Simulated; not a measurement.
# Hf3Ge2: one candidate of a structure search, part 3 of 4

Aim: relax a trial structure of Hf3Ge2 and see where it ends.

DFT PBE, scalar-relativistic, plane waves, PAW. The steps go on from the part before.

### Step 4. Relaxation on the finer mesh

The end of the coarse run is made exact in the group found at a tolerance of 0.06 Å and reduced to its primitive cell.

Input file input.yaml:

```yaml
crystal:
  lattice:
    - [4.1868165783, 0.0, 0.0]
    - [0.0, 4.1868165783, 0.0]
    - [0.0, 0.0, 6.7558409166]
  atoms:
    - { symbol: Hf, position: [0.5, 0.0, 0.0128590078] }
    - { symbol: Hf, position: [0.0, 0.5, 0.0128590078] }
    - { symbol: Hf, position: [0.5, 0.5, 0.3491209609] }
    - { symbol: Ge, position: [0.5, 0.0, 0.6117772618] }
    - { symbol: Ge, position: [0.0, 0.5, 0.6117772618] }
basis:
  ecutwfc: 420
kpoints:
  mp_grid: { grid: [10, 10, 6] }
hamiltonian:
  xc: pbe
scf:
  occupations: { method: gaussian, width: 0.1 }
output:
  forces: true
  stress: true
  eigenvalues: true
relax:
  adjacent_minimum: "off"
  f_tol: 0.01
  max_steps: 80
  cell: { stress_tol: 0.05 }
```

The run is started by

```sh
$ dft run input.yaml --threads 1 --pin off --max-ram 2560MiB --backend cpu --events-out ev --progress --plain --runs-dir out
```

What it wrote:

```text
Warning: RAYON_NUM_THREADS=1 ignored (pool sized by the plan → 1); use --threads N
Engine: dft, x86_64-unknown-linux-gnu
Pseudopotentials: kind: paw
Pseudopotential: Hf, paw, valence charge 26, recommended cutoff 420 eV (normal), Hf.paw
Pseudopotential: Ge, paw, valence charge 14, recommended cutoff 420 eV (normal), Ge.paw
Functional definition: PBE
  parameter kappa = 0.804
  parameter beta = 0.06672455060314922
  exchange = pbe_x(kappa = kappa, mu = beta*pi^2/3)
  correlation = pbe_c(beta = beta)
Crystal: 5 atoms, lattice volume = 118.426 Å³
Basis set: ecut = 420 eV, 2287 PW (Γ), exchange–correlation on 60×60×96 points (8 copies of the dense FFT grid, shifted against one another)
Bands: 64, of which v1, the nominal top of the filled ones, is band 53 counted from 1 (52 counted from 0)
Symmetry: 8 space group operations
Space group: P4mm (ITA 99), of the structure as read, at distance tolerance 4.9e-5 Å
k-points: 84 of 600 (time reversal used)
Non-local potential: Hf, projectors of the file, l = 0: 3, l = 1: 2, l = 2: 2, l = 3: 3
Non-local potential: Ge, projectors of the file, l = 0: 2, l = 1: 2, l = 2: 3, l = 3: 1
PAW form: soft (Blöchl's): semilocal exchange-correlation on the pseudo side does not see the compensation charge
PAW one-centre angular grid: Hf, 590 points (default); XC on 64 Gauss nodes
PAW one-centre angular grid: Ge, 590 points (default); XC on 64 Gauss nodes
Initial density: superposition of atomic densities (neutral atoms: chi_scale 0, normalization atom), corrected by the library's trained network
Initial wavefunctions: pseudopotential atomic-orbital guess
Functional: x = pbe(κ = 0.804, μ = 0.2195149727645171), c = pbe(β = 0.06672455060314922)
SCF iter   1: F=—  HF=-55751.801541 eV  |F-HF|=—  |Δ(HF+E_count)|=         —  Δρ=6.91e-3  dr2=2.89e-1  ethr=1.77e-3  ⟨swp⟩=5.1  Hψ=15776  notcnv=0  defer=25
preconditioner: auto → LDOS  [metal: Δε(μ)=0.005 eV  Ē_g=18.354 eV  σ=0.100 eV  W_gap=0.03  n_scr=36 (ndim 8)  ℏωp=34.1 eV  f_vac=0.017  D(μ)=4.56/eV (n_scr^D=36)  β→1.0]
SCF iter   2: F=—  HF=-55751.764691 eV  |F-HF|=—  |Δ(HF+E_count)|=   3.68e-2  Δρ=2.58e-3  dr2=2.09e-2  ethr=2.73e-4  ⟨swp⟩=2.0  Hψ=7121  notcnv=0  defer=385
SCF iter   3: F=—  HF=-55751.764059 eV  |F-HF|=—  |Δ(HF+E_count)|=   6.33e-4  Δρ=1.41e-3  dr2=5.58e-3  ethr=1.98e-5  ⟨swp⟩=2.0  Hψ=9727  notcnv=0  defer=385
SCF iter   4: F=—  HF=-55751.763051 eV  |F-HF|=—  |Δ(HF+E_count)|=   1.01e-3  Δρ=3.01e-4  dr2=2.76e-4  ethr=5.27e-6  ⟨swp⟩=2.0  Hψ=9165  notcnv=0  defer=385
SCF iter   5: F=—  HF=-55751.763040 eV  |F-HF|=—  |Δ(HF+E_count)|=   1.11e-5  Δρ=1.05e-4  dr2=2.21e-5  ethr=2.60e-7  ⟨swp⟩=2.0  Hψ=6908  notcnv=0  defer=385
SCF iter   6: F=—  HF=-55751.763077 eV  |F-HF|=—  |Δ(HF+E_count)|=   3.70e-5  Δρ=3.93e-5  dr2=1.64e-6  ethr=2.08e-8  ⟨swp⟩=2.0  Hψ=9421  notcnv=0  defer=381
SCF iter   7: F=—  HF=-55751.763077 eV  |F-HF|=—  |Δ(HF+E_count)|=   3.09e-7  Δρ=1.22e-5  dr2=1.96e-7  ethr=1.55e-9  ⟨swp⟩=2.0  Hψ=9381  notcnv=0  defer=381
SCF iter   8: F=-55751.763077 eV  HF=-55751.763077 eV  |F-HF|=5.97e-10  |Δ(HF+E_count)|=   3.02e-8  Δρ=4.34e-6  dr2=1.84e-8  ethr=9.43e-11  ⟨swp⟩=9.2  Hψ=23420  notcnv=0
SCF 1 converged in 8 iterations: F = -55751.763077 eV  dr2 = 1.84e-8
relax step   1: F+E_penalty+E_count = -55751.76307686 eV  Δ(F+E_penalty+E_count) = +0.000e0 eV  max|allowed force component| = 3.021e-1 eV/Å  Δτ_max = 0.0000 Å  P = +0.025 GPa  Ω = 118.426 Å³  (8 SCF iters, dr2 threshold 1.00e-7 eV, accepted)
Crystal: 5 atoms, lattice volume = 117.330 Å³
Initial density: handed on by an earlier stage of this run
Initial wavefunctions: those handed on with the density
iter 1 solved again at ethr=3.87e-4 eV; its pass at ethr=3.10e-3 eV (dr2=4.10e-1 eV) is discarded
SCF iter   1: F=—  HF=-55751.803086 eV  |F-HF|=—  |Δ(HF+E_count)|=         —  Δρ=7.10e-3  dr2=4.11e-1  ethr=3.87e-4  ⟨swp⟩=1.4  Hψ=18461  notcnv=0
preconditioner: auto → LDOS  [metal: Δε(μ)=0.010 eV  Ē_g=18.334 eV  σ=0.100 eV  W_gap=0.06  n_scr=36 (ndim 8)  ℏωp=34.3 eV  f_vac=0.018  D(μ)=4.77/eV (n_scr^D=36)  β→1.0]
SCF iter   2: F=—  HF=-55751.761643 eV  |F-HF|=—  |Δ(HF+E_count)|=   4.14e-2  Δρ=4.19e-3  dr2=5.98e-2  ethr=3.87e-4  ⟨swp⟩=2.6  Hψ=7133  notcnv=0  defer=1
SCF iter   3: F=—  HF=-55751.754243 eV  |F-HF|=—  |Δ(HF+E_count)|=   7.40e-3  Δρ=1.70e-3  dr2=7.18e-3  ethr=5.64e-5  ⟨swp⟩=2.0  Hψ=10930  notcnv=0  defer=352
SCF iter   4: F=—  HF=-55751.752856 eV  |F-HF|=—  |Δ(HF+E_count)|=   1.39e-3  Δρ=3.20e-4  dr2=3.33e-4  ethr=6.77e-6  ⟨swp⟩=2.0  Hψ=9180  notcnv=0  defer=352
SCF iter   5: F=—  HF=-55751.752884 eV  |F-HF|=—  |Δ(HF+E_count)|=   2.81e-5  Δρ=1.32e-4  dr2=1.68e-5  ethr=3.15e-7  ⟨swp⟩=2.0  Hψ=9381  notcnv=0  defer=352
SCF iter   6: F=—  HF=-55751.752870 eV  |F-HF|=—  |Δ(HF+E_count)|=   1.39e-5  Δρ=4.19e-5  dr2=1.54e-6  ethr=1.59e-8  ⟨swp⟩=2.1  Hψ=9496  notcnv=0  defer=352
SCF iter   7: F=-55751.752871 eV  HF=-55751.752871 eV  |F-HF|=2.29e-8  |Δ(HF+E_count)|=   1.06e-6  Δρ=1.13e-5  dr2=1.28e-7  ethr=4.72e-10  ⟨swp⟩=8.9  Hψ=24406  notcnv=0
SCF 2 converged in 7 iterations: F = -55751.752871 eV  dr2 = 1.28e-7
relax step   2: F+E_penalty+E_count = -55751.75287085 eV  Δ(F+E_penalty+E_count) = +1.021e-2 eV  max|allowed force component| = 5.858e-1 eV/Å  Δτ_max = 0.0593 Å  P = +0.462 GPa  Ω = 117.330 Å³  energy of the carried Pulay correction = +2.050e-4 eV  (7 SCF iters, dr2 threshold 5.00e-7 eV, rejected (line search))
Crystal: 5 atoms, lattice volume = 118.170 Å³
Basis set: ecut = 420 eV, 2295 PW (Γ), exchange–correlation on 60×60×96 points (8 copies of the dense FFT grid, shifted against one another)
iter 1 solved again at ethr=1.68e-4 eV; its pass at ethr=3.10e-3 eV (dr2=1.78e-1 eV) is discarded
SCF iter   1: F=—  HF=-55751.793138 eV  |F-HF|=—  |Δ(HF+E_count)|=         —  Δρ=4.72e-3  dr2=1.76e-1  ethr=1.68e-4  ⟨swp⟩=1.2  Hψ=18054  notcnv=0
preconditioner: auto → LDOS  [metal: Δε(μ)=0.004 eV  Ē_g=18.368 eV  σ=0.100 eV  W_gap=0.02  n_scr=36 (ndim 8)  ℏωp=34.2 eV  f_vac=0.020  D(μ)=4.94/eV (n_scr^D=36)  β→1.0]
SCF iter   2: F=—  HF=-55751.773956 eV  |F-HF|=—  |Δ(HF+E_count)|=   1.92e-2  Δρ=2.75e-3  dr2=2.60e-2  ethr=1.66e-4  ⟨swp⟩=2.1  Hψ=7183  notcnv=0
SCF iter   3: F=—  HF=-55751.770944 eV  |F-HF|=—  |Δ(HF+E_count)|=   3.01e-3  Δρ=1.14e-3  dr2=3.51e-3  ethr=2.45e-5  ⟨swp⟩=2.0  Hψ=10695  notcnv=0  defer=125
SCF iter   4: F=—  HF=-55751.770311 eV  |F-HF|=—  |Δ(HF+E_count)|=   6.33e-4  Δρ=2.34e-4  dr2=1.73e-4  ethr=3.31e-6  ⟨swp⟩=2.1  Hψ=9019  notcnv=0  defer=125
SCF iter   5: F=—  HF=-55751.770307 eV  |F-HF|=—  |Δ(HF+E_count)|=   4.40e-6  Δρ=8.32e-5  dr2=5.81e-6  ethr=1.63e-7  ⟨swp⟩=2.0  Hψ=9239  notcnv=0  defer=125
SCF iter   6: F=—  HF=-55751.770330 eV  |F-HF|=—  |Δ(HF+E_count)|=   2.36e-5  Δρ=2.85e-5  dr2=1.29e-6  ethr=5.48e-9  ⟨swp⟩=2.1  Hψ=9694  notcnv=0  defer=125
SCF iter   7: F=—  HF=-55751.770331 eV  |F-HF|=—  |Δ(HF+E_count)|=   3.53e-7  Δρ=8.80e-6  dr2=8.72e-8  ethr=1.22e-9  ⟨swp⟩=2.2  Hψ=7061  notcnv=0  defer=125
SCF iter   8: F=—  HF=-55751.770331 eV  |F-HF|=—  |Δ(HF+E_count)|=   2.30e-8  Δρ=3.18e-6  dr2=1.74e-8  ethr=8.22e-11  ⟨swp⟩=2.0  Hψ=9246  notcnv=0  defer=125
SCF iter   9: F=—  HF=-55751.770331 eV  |F-HF|=—  |Δ(HF+E_count)|=   1.24e-9  Δρ=1.04e-6  dr2=9.31e-10  ethr=1.64e-11  ⟨swp⟩=2.0  Hψ=8645  notcnv=0  defer=125
SCF iter  10: F=—  HF=-55751.770331 eV  |F-HF|=—  |Δ(HF+E_count)|=  4.51e-10  Δρ=3.55e-7  dr2=1.37e-10  ethr=1.00e-12  ⟨swp⟩=2.0  Hψ=8763  notcnv=0  defer=125
SCF iter  11: F=-55751.770331 eV  HF=-55751.770331 eV  |F-HF|=2.18e-11  |Δ(HF+E_count)|=  3.64e-11  Δρ=1.31e-7  dr2=1.85e-11  ethr=1.00e-12  ⟨swp⟩=7.1  Hψ=22420  notcnv=0
SCF 3 converged in 11 iterations: F = -55751.770331 eV  dr2 = 1.85e-11
relax step   3: F+E_penalty+E_count = -55751.77033077 eV  Δ(F+E_penalty+E_count) = -7.254e-3 eV  max|allowed force component| = 1.833e-2 eV/Å  Δτ_max = 0.0229 Å  P = -0.047 GPa  Ω = 118.170 Å³  energy of the carried Pulay correction = +4.773e-5 eV  (11 SCF iters, accepted)
[... 11 lines left out ...]
relax step   4: F+E_penalty+E_count = -55751.77336163 eV  Δ(F+E_penalty+E_count) = -3.031e-3 eV  max|allowed force component| = 8.033e-2 eV/Å  Δτ_max = 0.0077 Å  P = -0.004 GPa  Ω = 117.843 Å³  energy of the carried Pulay correction = +1.088e-4 eV  (6 SCF iters, dr2 threshold 3.21e-7 eV, accepted)
[... 13 lines left out ...]
relax step   5: F+E_penalty+E_count = -55751.79542101 eV  Δ(F+E_penalty+E_count) = -2.206e-2 eV  max|allowed force component| = 2.048e-1 eV/Å  Δτ_max = 0.0483 Å  P = +0.458 GPa  Ω = 116.001 Å³  energy of the carried Pulay correction = +4.563e-4 eV  (8 SCF iters, dr2 threshold 4.03e-7 eV, accepted)
[... 13 lines left out ...]
relax step   6: F+E_penalty+E_count = -55751.73968394 eV  Δ(F+E_penalty+E_count) = +5.574e-2 eV  max|allowed force component| = 2.728e-1 eV/Å  Δτ_max = 0.0526 Å  P = +0.610 GPa  Ω = 114.488 Å³  energy of the carried Pulay correction = +7.459e-4 eV  (8 SCF iters, dr2 threshold 5.00e-7 eV, rejected (line search))
[... 18 lines left out ...]
relax step   7: F+E_penalty+E_count = -55751.76033167 eV  Δ(F+E_penalty+E_count) = +3.509e-2 eV  max|allowed force component| = 4.708e-1 eV/Å  Δτ_max = 0.0576 Å  P = -2.152 GPa  Ω = 120.048 Å³  energy of the carried Pulay correction = -3.000e-4 eV  (13 SCF iters, rejected (line search))
[... 16 lines left out ...]
relax step   8: F+E_penalty+E_count = -55751.80233807 eV  Δ(F+E_penalty+E_count) = -6.917e-3 eV  max|allowed force component| = 6.714e-2 eV/Å  Δτ_max = 0.0104 Å  P = +0.097 GPa  Ω = 116.253 Å³  energy of the carried Pulay correction = +4.084e-4 eV  (12 SCF iters, accepted)
[... 12 lines left out ...]
relax step   9: F+E_penalty+E_count = -55751.80293832 eV  Δ(F+E_penalty+E_count) = -6.003e-4 eV  max|allowed force component| = 3.931e-3 eV/Å  Δτ_max = 0.0039 Å  P = +0.008 GPa  Ω = 116.289 Å³  energy of the carried Pulay correction = +4.017e-4 eV  (7 SCF iters, dr2 threshold 2.82e-7 eV, accepted)
Basis set: ecut = 420 eV, 2281 PW (Γ), exchange–correlation on 54×54×100 points (8 copies of the dense FFT grid, shifted against one another)
Initial wavefunctions: pseudopotential atomic-orbital guess (no wavefunctions were taken with the density)
iter 1 solved again at ethr=4.21e-8 eV; its pass at ethr=3.10e-3 eV (dr2=4.46e-5 eV) is discarded
SCF iter   1: F=—  HF=-55751.798495 eV  |F-HF|=—  |Δ(HF+E_count)|=         —  Δρ=8.80e-4  dr2=2.12e-5  ethr=4.21e-8  ⟨swp⟩=3.3  Hψ=31268  notcnv=0
preconditioner: auto → LDOS  [metal: Δε(μ)=0.009 eV  Ē_g=18.465 eV  σ=0.100 eV  W_gap=0.05  n_scr=38 (ndim 8)  ℏωp=34.4 eV  f_vac=0.020  D(μ)=6.16/eV (n_scr^D=54)  β→1.0]
SCF iter   2: F=—  HF=-55751.802919 eV  |F-HF|=—  |Δ(HF+E_count)|=   4.42e-3  Δρ=4.48e-5  dr2=2.80e-6  ethr=2.00e-8  ⟨swp⟩=2.0  Hψ=8862  notcnv=0
SCF iter   3: F=—  HF=-55751.802919 eV  |F-HF|=—  |Δ(HF+E_count)|=   2.98e-7  Δρ=4.06e-5  dr2=9.09e-7  ethr=2.64e-9  ⟨swp⟩=2.9  Hψ=10295  notcnv=0
SCF iter   4: F=—  HF=-55751.802920 eV  |F-HF|=—  |Δ(HF+E_count)|=   1.43e-6  Δρ=1.32e-5  dr2=1.03e-7  ethr=8.57e-10  ⟨swp⟩=2.0  Hψ=9842  notcnv=0
SCF iter   5: F=—  HF=-55751.802921 eV  |F-HF|=—  |Δ(HF+E_count)|=   1.39e-7  Δρ=4.27e-6  dr2=1.88e-8  ethr=9.72e-11  ⟨swp⟩=2.0  Hψ=9835  notcnv=0
SCF iter   6: F=—  HF=-55751.802921 eV  |F-HF|=—  |Δ(HF+E_count)|=   4.58e-9  Δρ=7.75e-7  dr2=1.13e-9  ethr=1.77e-11  ⟨swp⟩=2.0  Hψ=9843  notcnv=0
SCF iter   7: F=—  HF=-55751.802921 eV  |F-HF|=—  |Δ(HF+E_count)|=  5.82e-11  Δρ=2.47e-7  dr2=1.14e-10  ethr=1.07e-12  ⟨swp⟩=2.0  Hψ=9838  notcnv=0
SCF iter   8: F=-55751.802921 eV  HF=-55751.802921 eV  |F-HF|=2.18e-11  |Δ(HF+E_count)|=  2.18e-11  Δρ=8.71e-8  dr2=8.25e-12  ethr=1.00e-12  ⟨swp⟩=4.9  Hψ=20061  notcnv=0
SCF 10 converged in 8 iterations: F = -55751.802921 eV  dr2 = 8.25e-12
relax step  10: F+E_penalty+E_count = -55751.80292060 eV  Δ(F+E_penalty+E_count) = +1.772e-5 eV  max|allowed force component| = 4.060e-3 eV/Å  Δτ_max = 0.0000 Å  P = +0.019 GPa  Ω = 116.289 Å³  stress off target by 3.60e-2 GPa  SCF on the basis re-selected at this cell (its energy is not comparable with the rows above)  (8 SCF iters)
basis re-selected at this cell: Δ(F+E_penalty+E_count) = +1.772e-5 eV, ΔP = +0.010 GPa vs the last step (what re-selecting the basis moved, of the pressure what is left beyond the Pulay correction that the steps carried, after the strain that the cell walked since its last selection, with what the two solves' SCF thresholds leave and, on support functions, any second-order correction that the steps lacked; it is no measure of the basis error at this ecutwfc). The dense FFT grid was sized anew with the basis: this SCF ran on 27×27×50 points, the steps before it on 30×30×48, so part of this shift can come from that change (see relax.cell in the input reference). This SCF's stress stands 3.60e-2 GPa from its target on what of the cell is left free (relax.cell.stress_tol is 5.00e-2 GPa) and its largest allowed force component is 4.06e-3 eV/Å (relax.f_tol is 1.00e-2 eV/Å): within both
SCF converged after 8 iterations
Free energy (F): -55751.802921 eV
Harris-Foulkes:  -55751.802921 eV  (|F-HF|=2.18e-11)
Internal energy: -55751.772130 eV  (E = F + TS)
E sigma→0 (E₀):  -55751.787525 eV
Entropy (-TS):   -0.030791 eV (-6.158 meV/atom)
Fermi energy:    14.298190 eV
--- Per-component energies (eV) ---
  E_band       = -429.701855
  E_kinetic    = 1497.442079
  E_local      = -22676.409340  (includes V_loc(G=0)·N_el)
  E_nonlocal   = -2899.147474
  E_hartree    = 10465.322803
  E_xc         = -1051.092960
  E_vxc        = -927.261831  (∫ρ·V_xc dr)
  E_paw        = -24820.127662  (= ΣΔE_a)
  E_vpaw       = 3645.028406  (= ΣTr[D̂ρ^β])
  E_aug_tail   = 0.000589  (compensation charges beyond the density's cutoff)
  E_ewald      = -16267.760165
  E_smearing   = -0.030791  (= −TS)
  E_closure    = 0.000000  (closes the sum)
  Σ components = -55751.802921   (vs F -55751.802921, Δ=0.00e0)
--- Forces (eV/Å), atoms counted from 1 ---
  atom   1  Hf    -0.00000000     0.00000000    -0.00013364
  atom   2  Hf     0.00000000     0.00000000    -0.00013364
  atom   3  Hf    -0.00000000     0.00000000     0.00406025
  atom   4  Ge    -0.00000000     0.00000000    -0.00189643
  atom   5  Ge     0.00000000     0.00000000    -0.00189643
  max |Σ_I F_I| component: 9.73e-8 eV/Å
--- Stress (GPa, compression-positive) ---
        0.009919       0.000000      -0.000000
        0.000000       0.009919       0.000000
       -0.000000       0.000000       0.035998
  P = ⅓ Tr σ = 0.0186 GPa (0.186 kbar)
--- Band table (eV; the first three rows and the last of 84) ---
  k-point 0: bands = ["-47.7991", "-47.1923", "-47.0366", "-16.4986", "-16.4986", "-16.4262", "-16.2924", "-16.2924", "-15.8820", "-15.6872", "-15.3537", "-15.3537", "-9.8932", "-9.8390", "-9.7430", "-9.7168", "-9.7168", "-9.7059", "-9.6808", "-9.6644", "-9.6644", "-9.6249", "2.1739", "2.1739", "2.2255", "2.2289", "2.2497", "2.2497", "2.2523", "2.8469", "2.8537", "2.8537", "2.8617", "2.8712", "2.8753", "2.8753", "2.9078", "2.9089", "2.9089", "2.9326", "2.9381", "2.9418", "2.9418", "3.5714", "9.2945", "9.8302", "10.3451", "11.6337", "12.1027", "12.1027", "13.1429", "13.4223", "14.3287", "14.9536", "14.9536", "16.1359", "16.3494", "16.7234", "16.7234", "17.1029", "19.0396", "19.2090", "19.2090", "20.7794"]
  k-point 1: bands = ["-47.7991", "-47.1923", "-47.0366", "-16.4986", "-16.4986", "-16.4255", "-16.2924", "-16.2924", "-15.8828", "-15.6872", "-15.3537", "-15.3537", "-9.8932", "-9.8390", "-9.7430", "-9.7168", "-9.7168", "-9.7059", "-9.6808", "-9.6644", "-9.6644", "-9.6248", "2.1739", "2.1739", "2.2255", "2.2288", "2.2497", "2.2497", "2.2523", "2.8469", "2.8537", "2.8537", "2.8614", "2.8717", "2.8753", "2.8753", "2.9078", "2.9089", "2.9089", "2.9326", "2.9381", "2.9418", "2.9418", "3.5949", "8.9356", "9.8684", "10.7091", "11.6612", "12.1562", "12.1562", "13.1436", "13.5201", "13.9496", "14.6627", "14.6627", "16.0478", "16.9486", "17.0981", "17.1377", "17.1377", "19.0095", "19.1558", "19.1558", "20.5297"]
  k-point 2: bands = ["-47.7991", "-47.1923", "-47.0366", "-16.4987", "-16.4987", "-16.4242", "-16.2923", "-16.2923", "-15.8844", "-15.6873", "-15.3537", "-15.3537", "-9.8932", "-9.8389", "-9.7430", "-9.7168", "-9.7168", "-9.7058", "-9.6808", "-9.6645", "-9.6645", "-9.6247", "2.1739", "2.1739", "2.2255", "2.2287", "2.2497", "2.2497", "2.2522", "2.8469", "2.8537", "2.8537", "2.8608", "2.8725", "2.8753", "2.8753", "2.9078", "2.9088", "2.9088", "2.9325", "2.9381", "2.9418", "2.9418", "3.6436", "8.4858", "9.9511", "11.1266", "11.7350", "12.2816", "12.2816", "13.1451", "13.4267", "13.7821", "14.2147", "14.2147", "15.8850", "17.0884", "17.9497", "17.9497", "18.1131", "18.6788", "19.0630", "19.0630", "20.3428"]
  k-point 83: bands = ["-47.7975", "-47.1137", "-47.1137", "-16.5995", "-16.5206", "-16.5206", "-16.4732", "-16.2323", "-15.7911", "-15.7911", "-15.2557", "-15.2493", "-9.8175", "-9.8175", "-9.7808", "-9.7808", "-9.7336", "-9.7038", "-9.6778", "-9.6513", "-9.6389", "-9.6389", "2.1726", "2.1726", "2.2231", "2.2361", "2.2464", "2.2464", "2.2561", "2.8106", "2.8111", "2.8648", "2.8648", "2.8665", "2.8765", "2.8907", "2.8907", "2.9208", "2.9274", "2.9315", "2.9315", "2.9579", "2.9622", "6.7388", "6.7388", "9.4787", "10.1142", "12.1704", "12.1704", "13.3951", "13.4821", "13.4821", "13.6537", "14.5026", "14.7323", "15.1503", "15.1503", "17.1190", "17.5713", "17.8484", "17.9072", "17.9072", "19.8428", "20.0740"]
--- Relaxed structure (9 steps of the walk, 6 accepted, 1 SCFs on fresh bases) ---
  F+E_penalty+E_count = -55751.80292060 eV   max|allowed force component| = 4.060e-3 eV/Å   (the final SCF, on the basis selected at the relaxed cell)
  cell:  # Å, volume = 116.2887 Å³
    - [4.024092200687301, 0.0, -1.58946395319262e-31]
    - [0.0, 4.024092200687301, 0.0]
    - [-2.5647566377984426e-31, 0.0, 7.181274309052383]
  atoms:
    - { symbol: Hf, position: [0.5, 0.0, 0.0062720946167845095] }
    - { symbol: Hf, position: [-1.4149558257793474e-32, 0.5, 0.0062720946167845095] }
    - { symbol: Hf, position: [0.5, 0.5, 0.3414326102766187] }
    - { symbol: Ge, position: [0.5, 0.0, 0.6222083502949062] }
    - { symbol: Ge, position: [-1.7295948975716406e-33, 0.5, 0.6222083502949062] }
```

It took 16 min on 1 thread of AMD EPYC 7R43 (Zen 3), shared host; peak memory 0.75 GiB.

Step by step:

```csv
step,E - E(step 1) (eV/cell),largest force component (eV/Å),pressure (GPa),volume (Å³)
1,0.0000,0.3021,0.02,118.43
2,0.0102,0.5858,0.46,117.33
3,-0.0073,0.0183,-0.05,118.17
4,-0.0103,0.0803,0.00,117.84
5,-0.0323,0.2048,0.46,116.00
6,0.0234,0.2728,0.61,114.49
7,0.0027,0.4708,-2.15,120.05
8,-0.0393,0.0671,0.10,116.25
9,-0.0399,0.0039,0.01,116.29
10,-0.0398,0.0041,0.02,116.29
```

Step 1 is the start. Step 10 repeats the geometry before it on a plane-wave basis chosen anew for that cell, so its energy need not be comparable with the rows above. Steps 2, 6, 7 were tried and not accepted.

|  | before | after | change |
| --- | --- | --- | --- |
| a (Å) | 4.187 | 4.024 | -3.9 % |
| b (Å) | 4.187 | 4.024 | -3.9 % |
| c (Å) | 6.756 | 7.181 | +6.3 % |
| volume (Å³/atom) | 23.69 | 23.26 | -1.8 % |
| shortest distance (Å) | 2.710 | 2.758 | +1.8 % |
| space group (0.01 Å) | P4mm | P4mm | same |

The run keeps the 8 symmetry operations of the start, so it could not have lowered the symmetry.

(Continued in part 4 of 4.)
